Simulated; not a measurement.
# CuMo2WSe2S4: the cost of one run

Computed with an electronic-structure code (DFT PBE+D3(BJ), scalar-relativistic, plane waves, PAW, unless a step's input says otherwise).

1 further run of the same task is left out (set aside as unsound or not needed).

### 1 The starting structure

It takes space group P-6m2 (No. 187, hexagonal). Conventional cell: a = 3.194 Å, b = 3.194 Å, c = 28.154 Å, α = 90.00°, β = 90.00°, γ = 120.00°. Mo (site symmetry 3m) has 6 S at 2.41 Å as nearest neighbours. W (site symmetry -6m2) is surrounded by 6 Se at 2.52 Å. Around Se (site symmetry 3m) lie 3 W at 2.52 Å. Around S (site symmetry 3m) lie 3 Mo at 2.41 Å.

Structure file:

```
Mo W Se S
1.0
     3.19393    0.00000    0.00000
    -1.59697    2.76602    0.00000
     0.00000    0.00000   28.15356
Mo W Se S
2 1 2 4
Cartesian
  0.0000 1.8440 21.9395
  0.0000 1.8440 6.2141
  1.5970 0.9220 0.0000
  0.0000 1.8440 1.7171
  0.0000 1.8440 26.4365
  1.5970 0.9220 20.3859
  1.5970 0.9220 4.6613
  1.5970 0.9220 23.4923
  1.5970 0.9220 7.7676
```

It goes back to an entry of the Materials Project, which need not be the stable form.

This cell was relaxed beforehand with the same method: volume 27.64 Å³/atom, gap on the mesh 0.80 eV.

Its energy, with the smearing taken to zero, is -34853.7165 eV for the 9-atom cell on a 12×12×1 mesh; differences below count from it.

### 2 Next: 1 Cu put on empty site 1 in one host cell

The empty site lies 6.57 Å from the nearest host atom; the cell of 1 host cell is widened for the start only if the site is tight.

The cell holds 2 Mo, 1 W, 2 Se, 4 S, 1 Cu: a = 3.194 Å, b = 3.194 Å, c = 28.154 Å, α = 90.00°, β = 90.00°, γ = 120.00°.

### 3 Probe: one point at the start

The input, input.yaml:

```yaml
crystal:
  lattice:
    - [3.1939303416, 0.0, 0.0]
    - [-1.5969651708, 2.7660248138, 0.0]
    - [0.0, 0.0, 28.1535633725]
  atoms:
    - { symbol: Mo, position: [0.3333333333, 0.6666666667, 0.7792781458], spin: 1.0 }
    - { symbol: Mo, position: [0.3333333333, 0.6666666667, 0.2207218542], spin: 1.0 }
    - { symbol: W, position: [0.6666666667, 0.3333333333, 0.0] }
    - { symbol: Se, position: [0.3333333333, 0.6666666667, 0.0609896091] }
    - { symbol: Se, position: [0.3333333333, 0.6666666667, 0.9390103909] }
    - { symbol: S, position: [0.6666666667, 0.3333333333, 0.7240978977] }
    - { symbol: S, position: [0.6666666667, 0.3333333333, 0.1655674319] }
    - { symbol: S, position: [0.6666666667, 0.3333333333, 0.8344325681] }
    - { symbol: S, position: [0.6666666667, 0.3333333333, 0.2759021023] }
    - { symbol: Cu, position: [0.0, 0.0, 0.5], spin: 1.0 }
basis:
  ecutwfc: 420
kpoints:
  mp_grid: { grid: [6, 6, 1] }
hamiltonian:
  xc: pbe
  dispersion: d3bj
scf:
  occupations: { method: gaussian, width: 0.1 }
  lower_state_search: "off"
output:
  forces: true
  stress: true
  eigenvalues: true
  populations: true
magnetization:
  spin_polarized: true
```

Command:

```console
$ dft run input.yaml --threads 2 --pin off --max-ram 5120MiB --backend cpu --events-out ev --progress --plain --runs-dir out
```

Q: Estimate wall time and peak memory on 2 threads of Arm Neoverse V1, shared host.

About 32 s, with a peak of 0.69 GiB.
